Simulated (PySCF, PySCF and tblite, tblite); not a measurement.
# C₆H₁₃O+: a path driven as ring inversion, and NMR exchange, part 2 of 4

PySCF and tblite. Atoms count from 0.

### 11 Shieldings, start: PBE/pcSseg-1

The job: settings as JSON, then the geometry in Å.

```
{"job": {"kind": "nmr", "xc": "PBE", "basis": "pcSseg-1", "pop": false}, "charge": 1, "multiplicity": 1}
C      2.313627    -0.479057    -0.201589
O      0.905127    -0.247592    -0.389079
C      0.532563     1.132200    -0.072937
C     -0.917779     1.367563    -0.465491
C     -1.830363     0.404792     0.286756
C     -1.372564    -1.021314     0.000039
C      0.090466    -1.190071     0.379501
H      2.611482    -0.332915     0.839027
H      2.536849    -1.500040    -0.510011
H      2.862169     0.209896    -0.843338
H      1.198735     1.776747    -0.649580
H      0.687081     1.309998     0.996958
H     -1.031387     1.222824    -1.540801
H     -1.170446     2.402391    -0.236830
H     -2.860409     0.537556    -0.037543
H     -1.789328     0.605846     1.358634
H     -1.958904    -1.740896     0.570505
H     -1.501376    -1.246349    -1.059618
H      0.245560    -1.010180     1.448928
H      0.443748    -2.190721     0.123433
```

What it wrote:

```text
coarse grid: 15664 points
cycle   1  E = -310.8116312484  dE =  8.155e-01  |g| = 4.969e-01  |ddm| = 3.794e+00
cycle   2  E = -310.7595893955  dE =  5.204e-02  |g| = 6.565e-01  |ddm| = 1.091e+00
cycle   3  E = -310.8708409918  dE = -1.113e-01  |g| = 1.079e-01  |ddm| = 6.837e-01
cycle   4  E = -310.8732809929  dE = -2.440e-03  |g| = 2.218e-02  |ddm| = 9.324e-02
cycle   5  E = -310.8733466417  dE = -6.565e-05  |g| = 1.385e-02  |ddm| = 2.230e-02
cycle   6  E = -310.8733804301  dE = -3.379e-05  |g| = 3.328e-03  |ddm| = 9.518e-03
cycle   7  E = -310.8733824769  dE = -2.047e-06  |g| = 7.876e-04  |ddm| = 2.363e-03
final grid: 148296 points
cycle   8  E = -310.9485683809  dE = -3.012e-05  |g| = 2.498e-02  |ddm| = 4.967e-02
cycle   9  E = -310.9482767689  dE =  2.916e-04  |g| = 4.745e-02  |ddm| = 3.946e-02
cycle  10  E = -310.9486863684  dE = -4.096e-04  |g| = 5.024e-03  |ddm| = 2.575e-02
cycle  11  E = -310.9486919310  dE = -5.563e-06  |g| = 5.833e-04  |ddm| = 4.071e-03
cycle  12  E = -310.9486920046  dE = -7.361e-08  |g| = 1.477e-04  |ddm| = 7.053e-04
cycle  13  E = -310.9486920088  dE = -4.162e-09  |g| = 5.520e-05  |ddm| = 1.347e-04
cycle  14  E = -310.9486920096  dE = -7.487e-10  |g| = 6.026e-06  |ddm| = 4.735e-05
converged SCF energy = -310.9486920096

GIAO shielding tensors (ppm)
atom      isotropic    diamagn.    paramagn.     s11        s22        s33       span
  0 C      104.369     246.306    -141.937     57.445     71.385    184.276    126.831
  1 O      269.133     400.759    -131.626    252.180    270.387    284.833     32.653
  2 C       86.479     252.863    -166.384     40.989     65.477    152.971    111.981
  3 C      150.634     249.715     -99.080    141.975    150.141    159.788     17.813
  4 C      158.009     249.732     -91.723    150.997    151.795    171.234     20.238
  5 C      150.632     249.715     -99.083    141.979    150.131    159.785     17.805
  6 C       86.482     252.870    -166.388     40.988     65.477    152.981    111.993
  7 H       27.475      28.521      -1.045     24.187     24.729     33.510      9.323
  8 H       27.217      27.893      -0.676     23.785     24.162     33.703      9.918
  9 H       27.216      27.891      -0.675     23.784     24.162     33.703      9.919
 10 H       26.713      30.998      -4.285     22.232     27.164     30.742      8.510
 11 H       27.427      32.557      -5.130     22.766     27.530     31.986      9.221
 12 H       29.213      30.772      -1.558     25.501     27.474     34.666      9.165
 13 H       29.287      28.645       0.641     24.512     26.710     36.639     12.127
 14 H       29.303      28.558       0.745     24.954     26.496     36.460     11.506
 15 H       30.032      30.915      -0.883     26.650     27.544     35.903      9.253
 16 H       29.287      28.647       0.640     24.512     26.709     36.639     12.127
 17 H       29.214      30.774      -1.560     25.501     27.474     34.666      9.165
 18 H       27.428      32.561      -5.133     22.767     27.530     31.987      9.220
 19 H       26.714      31.003      -4.289     22.235     27.164     30.744      8.509
```

It took 44 s on 1 thread of Intel Xeon Platinum 8375C at 2.90GHz, shared host; peak memory 0.69 GiB.

This run: HOMO -12.47 eV, LUMO -4.99 eV.

### 12 Shieldings, saddle of leg 3: PBE/pcSseg-1

The job: settings as JSON, then the geometry in Å.

```
{"job": {"kind": "nmr", "xc": "PBE", "basis": "pcSseg-1", "pop": false}, "charge": 1, "multiplicity": 1}
C      1.710581    -0.115868     0.855025
O      1.144728    -0.377559    -0.446592
C      0.579943     0.800661    -1.090534
C     -0.509491     1.455728    -0.258919
C     -1.451777     0.452411     0.440620
C     -1.187147    -1.054982     0.214076
C      0.147470    -1.434422    -0.439060
H      0.949853     0.119190     1.598024
H      2.259876    -1.007355     1.157135
H      2.409334     0.713920     0.758832
H      0.197760     0.451470    -2.052198
H      1.408421     1.488314    -1.274886
H     -1.079004     2.101805    -0.925986
H     -0.054951     2.106162     0.489096
H     -2.474937     0.658790     0.132546
H     -1.418899     0.649052     1.512538
H     -1.270117    -1.558831     1.176664
H     -1.976648    -1.463919    -0.415122
H      0.603207    -2.291170     0.061099
H      0.011800    -1.693396    -1.492358
```

What it wrote:

```text
coarse grid: 15664 points
cycle   1  E = -310.7974013376  dE =  8.024e-01  |g| = 4.760e-01  |ddm| = 3.806e+00
cycle   2  E = -310.7603501030  dE =  3.705e-02  |g| = 5.947e-01  |ddm| = 9.960e-01
cycle   3  E = -310.8498997549  dE = -8.955e-02  |g| = 1.340e-01  |ddm| = 6.265e-01
cycle   4  E = -310.8534334650  dE = -3.534e-03  |g| = 3.289e-02  |ddm| = 1.099e-01
cycle   5  E = -310.8536004236  dE = -1.670e-04  |g| = 1.262e-02  |ddm| = 2.616e-02
cycle   6  E = -310.8536273963  dE = -2.697e-05  |g| = 2.500e-03  |ddm| = 9.302e-03
cycle   7  E = -310.8536287843  dE = -1.388e-06  |g| = 6.768e-04  |ddm| = 2.409e-03
final grid: 148296 points
cycle   8  E = -310.9299250707  dE = -4.170e-05  |g| = 2.450e-02  |ddm| = 5.070e-02
cycle   9  E = -310.9296318677  dE =  2.932e-04  |g| = 4.696e-02  |ddm| = 4.083e-02
cycle  10  E = -310.9300404508  dE = -4.086e-04  |g| = 4.705e-03  |ddm| = 2.724e-02
cycle  11  E = -310.9300451930  dE = -4.742e-06  |g| = 7.607e-04  |ddm| = 3.970e-03
cycle  12  E = -310.9300453197  dE = -1.267e-07  |g| = 1.036e-04  |ddm| = 8.267e-04
cycle  13  E = -310.9300453212  dE = -1.553e-09  |g| = 5.613e-05  |ddm| = 1.070e-04
cycle  14  E = -310.9300453220  dE = -7.749e-10  |g| = 7.240e-06  |ddm| = 4.812e-05
converged SCF energy = -310.9300453220

GIAO shielding tensors (ppm)
atom      isotropic    diamagn.    paramagn.     s11        s22        s33       span
  0 C      111.808     250.567    -138.759     68.786     84.184    182.453    113.667
  1 O      294.305     397.522    -103.217    238.001    301.955    342.960    104.960
  2 C       94.844     250.751    -155.908     59.344     64.512    160.676    101.332
  3 C      164.533     251.244     -86.711    150.139    165.955    177.505     27.366
  4 C      173.914     247.443     -73.529    163.987    178.294    179.462     15.475
  5 C      166.613     249.075     -82.462    148.041    174.484    177.313     29.271
  6 C       95.992     250.113    -154.121     57.223     64.106    166.646    109.423
  7 H       27.166      31.908      -4.742     23.426     25.502     32.570      9.144
  8 H       27.275      28.602      -1.326     23.850     24.182     33.795      9.945
  9 H       27.441      29.107      -1.666     23.887     24.380     34.055     10.168
 10 H       27.106      30.963      -3.857     22.113     26.181     33.024     10.912
 11 H       26.898      29.820      -2.922     22.671     26.044     31.979      9.308
 12 H       29.272      29.462      -0.190     24.210     26.884     36.721     12.511
 13 H       29.029      31.297      -2.269     25.183     27.087     34.815      9.632
 14 H       29.011      29.032      -0.021     23.368     27.380     36.286     12.918
 15 H       29.504      30.542      -1.038     24.283     27.930     36.297     12.014
 16 H       29.028      30.157      -1.129     24.358     27.071     35.655     11.297
 17 H       29.261      29.548      -0.286     24.148     27.145     36.491     12.343
 18 H       26.944      29.978      -3.034     22.449     26.466     31.917      9.467
 19 H       26.787      30.257      -3.470     21.486     26.389     32.487     11.002
```

It took 44 s on 1 thread of Intel Xeon Platinum 8375C at 2.90GHz, shared host; peak memory 0.7 GiB.

This run: HOMO -11.97 eV, LUMO -5.03 eV.

### 13 Shieldings, end: PBE/pcSseg-1

The job: settings as JSON, then the geometry in Å.

```
{"job": {"kind": "nmr", "xc": "PBE", "basis": "pcSseg-1", "pop": false}, "charge": 1, "multiplicity": 1}
C      1.903429    -0.258855     0.688570
O      1.092476    -0.365601    -0.498960
C      0.545527     0.915341    -0.950284
C     -0.577572     1.430076    -0.065313
C     -1.690392     0.387545     0.027333
C     -1.110538    -0.940263     0.511581
C      0.032074    -1.369737    -0.393664
H      1.335737     0.075538     1.556345
H      2.335538    -1.239348     0.886064
H      2.708180     0.445514     0.480519
H      0.182334     0.729834    -1.964770
H      1.382916     1.613648    -0.999123
H     -0.957133     2.351748    -0.505335
H     -0.204251     1.676680     0.929834
H     -2.152211     0.253084    -0.952062
H     -2.463734     0.728415     0.713202
H     -0.774390    -0.853405     1.545938
H     -1.872112    -1.718979     0.484085
H      0.506269    -2.290264    -0.048866
H     -0.323525    -1.518797    -1.416756
```

What it wrote:

```text
coarse grid: 15664 points
cycle   1  E = -310.8105023451  dE =  8.118e-01  |g| = 4.914e-01  |ddm| = 3.786e+00
cycle   2  E = -310.7649860462  dE =  4.552e-02  |g| = 6.323e-01  |ddm| = 1.030e+00
cycle   3  E = -310.8673464680  dE = -1.024e-01  |g| = 1.251e-01  |ddm| = 6.525e-01
cycle   4  E = -310.8703681606  dE = -3.022e-03  |g| = 3.294e-02  |ddm| = 1.035e-01
cycle   5  E = -310.8705299586  dE = -1.618e-04  |g| = 1.374e-02  |ddm| = 2.629e-02
cycle   6  E = -310.8705626769  dE = -3.272e-05  |g| = 2.373e-03  |ddm| = 1.003e-02
cycle   7  E = -310.8705638787  dE = -1.202e-06  |g| = 7.587e-04  |ddm| = 2.254e-03
final grid: 148296 points
cycle   8  E = -310.9459935858  dE = -3.612e-05  |g| = 2.522e-02  |ddm| = 5.117e-02
cycle   9  E = -310.9456754331  dE =  3.182e-04  |g| = 4.884e-02  |ddm| = 4.208e-02
cycle  10  E = -310.9461157055  dE = -4.403e-04  |g| = 4.875e-03  |ddm| = 2.792e-02
cycle  11  E = -310.9461208633  dE = -5.158e-06  |g| = 7.202e-04  |ddm| = 4.046e-03
cycle  12  E = -310.9461209767  dE = -1.134e-07  |g| = 1.158e-04  |ddm| = 7.989e-04
cycle  13  E = -310.9461209788  dE = -2.097e-09  |g| = 5.903e-05  |ddm| = 1.129e-04
cycle  14  E = -310.9461209797  dE = -8.433e-10  |g| = 7.027e-06  |ddm| = 4.821e-05
converged SCF energy = -310.9461209797

GIAO shielding tensors (ppm)
atom      isotropic    diamagn.    paramagn.     s11        s22        s33       span
  0 C      112.162     249.857    -137.695     62.376     90.843    183.266    120.890
  1 O      289.122     398.241    -109.119    231.741    308.032    327.593     95.852
  2 C       89.410     250.935    -161.526     50.718     63.800    153.711    102.993
  3 C      157.474     251.677     -94.202    146.728    153.478    172.218     25.490
  4 C      157.273     248.791     -91.519    151.595    152.442    167.782     16.187
  5 C      157.498     251.673     -94.175    146.724    153.501    172.267     25.543
  6 C       89.471     250.939    -161.468     50.690     63.973    153.750    103.060
  7 H       26.633      31.368      -4.735     23.308     24.760     31.832      8.525
  8 H       27.459      28.562      -1.103     23.948     24.532     33.897      9.949
  9 H       27.465      28.575      -1.110     23.954     24.543     33.898      9.944
 10 H       26.750      30.745      -3.995     22.093     26.058     32.097     10.004
 11 H       26.807      30.313      -3.506     22.309     26.463     31.649      9.340
 12 H       29.521      29.243       0.278     24.760     26.650     37.151     12.391
 13 H       29.140      31.890      -2.750     25.851     27.948     33.621      7.770
 14 H       29.790      30.585      -0.795     25.979     27.599     35.792      9.813
 15 H       29.239      29.004       0.236     24.916     26.616     36.186     11.270
 16 H       29.138      31.884      -2.747     25.844     27.942     33.628      7.784
 17 H       29.521      29.243       0.277     24.763     26.646     37.152     12.389
 18 H       26.808      30.314      -3.506     22.307     26.464     31.654      9.346
 19 H       26.752      30.751      -3.999     22.088     26.068     32.100     10.012
```

Run time: 47 s. Hardware: 1 thread of Intel Xeon Platinum 8375C at 2.90GHz, shared host; peak memory 0.71 GiB.

In short: HOMO -12.23 eV, LUMO -4.96 eV.

### 14 Single-point energy, saddle of leg 1: PBE/pcSseg-1

The job: settings as JSON, then the geometry in Å.

```
{"job": {"kind": "sp", "xc": "PBE", "basis": "pcSseg-1", "pop": false}, "charge": 1, "multiplicity": 1}
C      2.333900    -0.441409     0.014276
O      0.951807    -0.341545    -0.373628
C      0.522084     1.062359    -0.520561
C     -0.913089     1.436907    -0.098213
C     -1.882622     0.288006     0.234786
C     -1.313490    -1.069405    -0.149217
C      0.081422    -1.184997     0.433075
H      2.496572    -0.075869     1.030861
H      2.630124    -1.488377    -0.051355
H      2.929364     0.136712    -0.691877
H      0.661634     1.258443    -1.587262
H      1.223353     1.684786     0.039532
H     -1.328611     2.029506    -0.912357
H     -0.853956     2.096579     0.766915
H     -2.830910     0.448132    -0.273851
H     -2.089211     0.284599     1.305859
H     -1.941619    -1.866904     0.244506
H     -1.261609    -1.186073    -1.232975
H      0.108195    -0.872834     1.482238
H      0.476663    -2.198616     0.339249
```

What it wrote:

```text
coarse grid: 15664 points
cycle   1  E = -310.7974919394  dE =  7.974e-01  |g| = 4.892e-01  |ddm| = 3.789e+00
cycle   2  E = -310.7497101708  dE =  4.778e-02  |g| = 6.378e-01  |ddm| = 1.070e+00
cycle   3  E = -310.8545285385  dE = -1.048e-01  |g| = 1.125e-01  |ddm| = 6.680e-01
cycle   4  E = -310.8572124427  dE = -2.684e-03  |g| = 2.339e-02  |ddm| = 9.710e-02
cycle   5  E = -310.8572854112  dE = -7.297e-05  |g| = 1.420e-02  |ddm| = 2.289e-02
cycle   6  E = -310.8573205096  dE = -3.510e-05  |g| = 3.249e-03  |ddm| = 9.583e-03
cycle   7  E = -310.8573225560  dE = -2.046e-06  |g| = 7.088e-04  |ddm| = 2.347e-03
final grid: 148296 points
cycle   8  E = -310.9322154805  dE = -1.198e-05  |g| = 2.515e-02  |ddm| = 4.276e-02
cycle   9  E = -310.9319200297  dE =  2.955e-04  |g| = 4.741e-02  |ddm| = 4.056e-02
cycle  10  E = -310.9323370141  dE = -4.170e-04  |g| = 4.996e-03  |ddm| = 2.625e-02
cycle  11  E = -310.9323424680  dE = -5.454e-06  |g| = 4.660e-04  |ddm| = 3.911e-03
cycle  12  E = -310.9323425132  dE = -4.523e-08  |g| = 1.416e-04  |ddm| = 5.686e-04
cycle  13  E = -310.9323425172  dE = -3.977e-09  |g| = 4.595e-05  |ddm| = 1.230e-04
cycle  14  E = -310.9323425178  dE = -5.227e-10  |g| = 5.219e-06  |ddm| = 4.232e-05
converged SCF energy = -310.9323425178
```

It took 32 s on 1 thread of Intel Xeon Platinum 8375C at 2.90GHz, shared host; peak memory 0.49 GiB.

In short: HOMO -11.96 eV, LUMO -5.10 eV.

**Single-point energy, minimum 1: PBE/pcSseg-1**

The job: settings as JSON, then the geometry in Å.

```
{"job": {"kind": "sp", "xc": "PBE", "basis": "pcSseg-1", "pop": false}, "charge": 1, "multiplicity": 1}
C      2.268065    -0.201621     0.223985
O      1.009213    -0.356684    -0.456681
C      0.378471     0.924763    -0.819876
C     -0.678672     1.342373     0.184005
C     -1.838193     0.336759     0.174802
C     -1.321985    -1.059037    -0.198685
C      0.102725    -1.240496     0.290374
H      2.161628     0.359213     1.154858
H      2.662473    -1.195031     0.436554
H      2.956632     0.312708    -0.445966
H     -0.065048     0.765598    -1.805950
H      1.173488     1.665210    -0.907490
H     -1.032721     2.337741    -0.080843
H     -0.235771     1.417918     1.178904
H     -2.598093     0.642620    -0.542129
H     -2.307368     0.316844     1.157306
H     -1.942555    -1.829223     0.257599
H     -1.356726    -1.216462    -1.277137
H      0.172139    -1.019636     1.359558
H      0.465162    -2.253943     0.102783
```

What it wrote:

```text
coarse grid: 15664 points
cycle   1  E = -310.8056709306  dE =  8.020e-01  |g| = 4.892e-01  |ddm| = 3.820e+00
cycle   2  E = -310.7602758094  dE =  4.540e-02  |g| = 6.304e-01  |ddm| = 1.046e+00
cycle   3  E = -310.8622790312  dE = -1.020e-01  |g| = 1.141e-01  |ddm| = 6.561e-01
cycle   4  E = -310.8649650315  dE = -2.686e-03  |g| = 2.576e-02  |ddm| = 9.892e-02
cycle   5  E = -310.8650557012  dE = -9.067e-05  |g| = 1.437e-02  |ddm| = 2.271e-02
cycle   6  E = -310.8650909280  dE = -3.523e-05  |g| = 2.998e-03  |ddm| = 9.530e-03
cycle   7  E = -310.8650927278  dE = -1.800e-06  |g| = 7.829e-04  |ddm| = 2.393e-03
final grid: 148296 points
cycle   8  E = -310.9398782234  dE = -2.069e-05  |g| = 2.532e-02  |ddm| = 4.900e-02
cycle   9  E = -310.9395633855  dE =  3.148e-04  |g| = 4.879e-02  |ddm| = 4.082e-02
cycle  10  E = -310.9400003390  dE = -4.370e-04  |g| = 4.962e-03  |ddm| = 2.675e-02
cycle  11  E = -310.9400057474  dE = -5.408e-06  |g| = 5.930e-04  |ddm| = 3.953e-03
cycle  12  E = -310.9400058227  dE = -7.533e-08  |g| = 1.324e-04  |ddm| = 6.890e-04
cycle  13  E = -310.9400058259  dE = -3.228e-09  |g| = 5.423e-05  |ddm| = 1.222e-04
cycle  14  E = -310.9400058267  dE = -7.195e-10  |g| = 5.612e-06  |ddm| = 4.466e-05
converged SCF energy = -310.9400058267
```

Run time: 32 s. Hardware: 1 thread of Intel Xeon Platinum 8375C at 2.90GHz, shared host; peak memory 0.49 GiB.

In short: HOMO -12.15 eV, LUMO -4.91 eV.

### 15 Single-point energy, saddle of leg 2: PBE/pcSseg-1

The job: settings as JSON, then the geometry in Å.

```
{"job": {"kind": "sp", "xc": "PBE", "basis": "pcSseg-1", "pop": false}, "charge": 1, "multiplicity": 1}
C      2.052918    -0.083713     0.576055
O      1.075421    -0.384157    -0.438772
C      0.429221     0.805945    -0.988627
C     -0.605000     1.416307    -0.055829
C     -1.594048     0.350358     0.453916
C     -1.336387    -0.995142    -0.221898
C      0.107023    -1.415566    -0.004524
H      1.599611     0.351992     1.467858
H      2.563349    -1.011959     0.831737
H      2.780031     0.609400     0.153727
H     -0.023564     0.480789    -1.927171
H      1.226207     1.513906    -1.221541
H     -1.125515     2.190008    -0.619340
H     -0.114033     1.913975     0.780726
H     -2.619062     0.659577     0.261146
H     -1.493642     0.230964     1.533563
H     -1.971925    -1.760913     0.222957
H     -1.581464    -0.951982    -1.282786
H      0.272308    -1.608293     1.057370
H      0.358549    -2.311495    -0.578565
```

What it wrote:

```text
coarse grid: 15664 points
cycle   1  E = -310.8035889490  dE =  7.997e-01  |g| = 4.853e-01  |ddm| = 3.815e+00
cycle   2  E = -310.7602485215  dE =  4.334e-02  |g| = 6.208e-01  |ddm| = 1.018e+00
cycle   3  E = -310.8589353090  dE = -9.869e-02  |g| = 1.203e-01  |ddm| = 6.428e-01
cycle   4  E = -310.8618613731  dE = -2.926e-03  |g| = 2.843e-02  |ddm| = 1.013e-01
cycle   5  E = -310.8619743094  dE = -1.129e-04  |g| = 1.427e-02  |ddm| = 2.418e-02
cycle   6  E = -310.8620090524  dE = -3.474e-05  |g| = 2.585e-03  |ddm| = 9.714e-03
cycle   7  E = -310.8620104651  dE = -1.413e-06  |g| = 7.521e-04  |ddm| = 2.362e-03
final grid: 148296 points
cycle   8  E = -310.9379828864  dE = -1.582e-05  |g| = 2.475e-02  |ddm| = 4.489e-02
cycle   9  E = -310.9376813425  dE =  3.015e-04  |g| = 4.765e-02  |ddm| = 4.049e-02
cycle  10  E = -310.9380994644  dE = -4.181e-04  |g| = 4.776e-03  |ddm| = 2.687e-02
cycle  11  E = -310.9381044513  dE = -4.987e-06  |g| = 6.071e-04  |ddm| = 3.865e-03
cycle  12  E = -310.9381045300  dE = -7.865e-08  |g| = 1.232e-04  |ddm| = 6.876e-04
cycle  13  E = -310.9381045327  dE = -2.722e-09  |g| = 5.212e-05  |ddm| = 1.155e-04
cycle  14  E = -310.9381045334  dE = -6.628e-10  |g| = 6.420e-06  |ddm| = 4.390e-05
converged SCF energy = -310.9381045334
```

Run time: 36 s. Hardware: 1 thread of Intel Xeon Platinum 8375C at 2.90GHz, shared host; peak memory 0.49 GiB.

In short: HOMO -12.22 eV, LUMO -4.98 eV.

Single-point energy, minimum 2: PBE/pcSseg-1:

The job: settings as JSON, then the geometry in Å.

```
{"job": {"kind": "sp", "xc": "PBE", "basis": "pcSseg-1", "pop": false}, "charge": 1, "multiplicity": 1}
C      1.887188    -0.048501     0.735942
O      1.091714    -0.395741    -0.415904
C      0.473900     0.760950    -1.052712
C     -0.582004     1.430232    -0.178839
C     -1.425442     0.378182     0.560529
C     -1.334143    -0.965079    -0.158562
C      0.105836    -1.464546    -0.158258
H      1.281874     0.312604     1.567264
H      2.442542    -0.937170     1.035276
H      2.597346     0.721102     0.434659
H      0.043440     0.379195    -1.980557
H      1.282570     1.448073    -1.308608
H     -1.211111     2.030576    -0.835443
H     -0.119584     2.114699     0.531991
H     -2.464180     0.698616     0.606299
H     -1.084746     0.260728     1.590996
H     -1.947041    -1.708473     0.350063
H     -1.718140    -0.868936    -1.174284
H      0.355957    -1.907213     0.806110
H      0.270763    -2.207872    -0.943309
```

What it wrote:

```text
coarse grid: 15664 points
cycle   1  E = -310.8038047205  dE =  8.020e-01  |g| = 4.835e-01  |ddm| = 3.805e+00
cycle   2  E = -310.7610765786  dE =  4.273e-02  |g| = 6.180e-01  |ddm| = 1.006e+00
cycle   3  E = -310.8585508564  dE = -9.747e-02  |g| = 1.244e-01  |ddm| = 6.353e-01
cycle   4  E = -310.8616369984  dE = -3.086e-03  |g| = 3.013e-02  |ddm| = 1.047e-01
cycle   5  E = -310.8617676500  dE = -1.307e-04  |g| = 1.392e-02  |ddm| = 2.525e-02
cycle   6  E = -310.8618006913  dE = -3.304e-05  |g| = 2.467e-03  |ddm| = 9.806e-03
cycle   7  E = -310.8618020065  dE = -1.315e-06  |g| = 7.419e-04  |ddm| = 2.409e-03
final grid: 148296 points
cycle   8  E = -310.9376258948  dE = -4.091e-05  |g| = 2.483e-02  |ddm| = 5.389e-02
cycle   9  E = -310.9373215925  dE =  3.043e-04  |g| = 4.785e-02  |ddm| = 4.142e-02
cycle  10  E = -310.9377438051  dE = -4.222e-04  |g| = 4.783e-03  |ddm| = 2.767e-02
cycle  11  E = -310.9377487555  dE = -4.950e-06  |g| = 7.513e-04  |ddm| = 4.038e-03
cycle  12  E = -310.9377488786  dE = -1.231e-07  |g| = 1.216e-04  |ddm| = 8.308e-04
cycle  13  E = -310.9377488810  dE = -2.428e-09  |g| = 5.827e-05  |ddm| = 1.204e-04
cycle  14  E = -310.9377488818  dE = -8.283e-10  |g| = 7.962e-06  |ddm| = 4.839e-05
converged SCF energy = -310.9377488818
```

It took 36 s on 1 thread of Intel Xeon Platinum 8375C at 2.90GHz, shared host; peak memory 0.49 GiB.

This run: HOMO -12.19 eV, LUMO -5.05 eV.

(Part 2 of 4 ends here.)
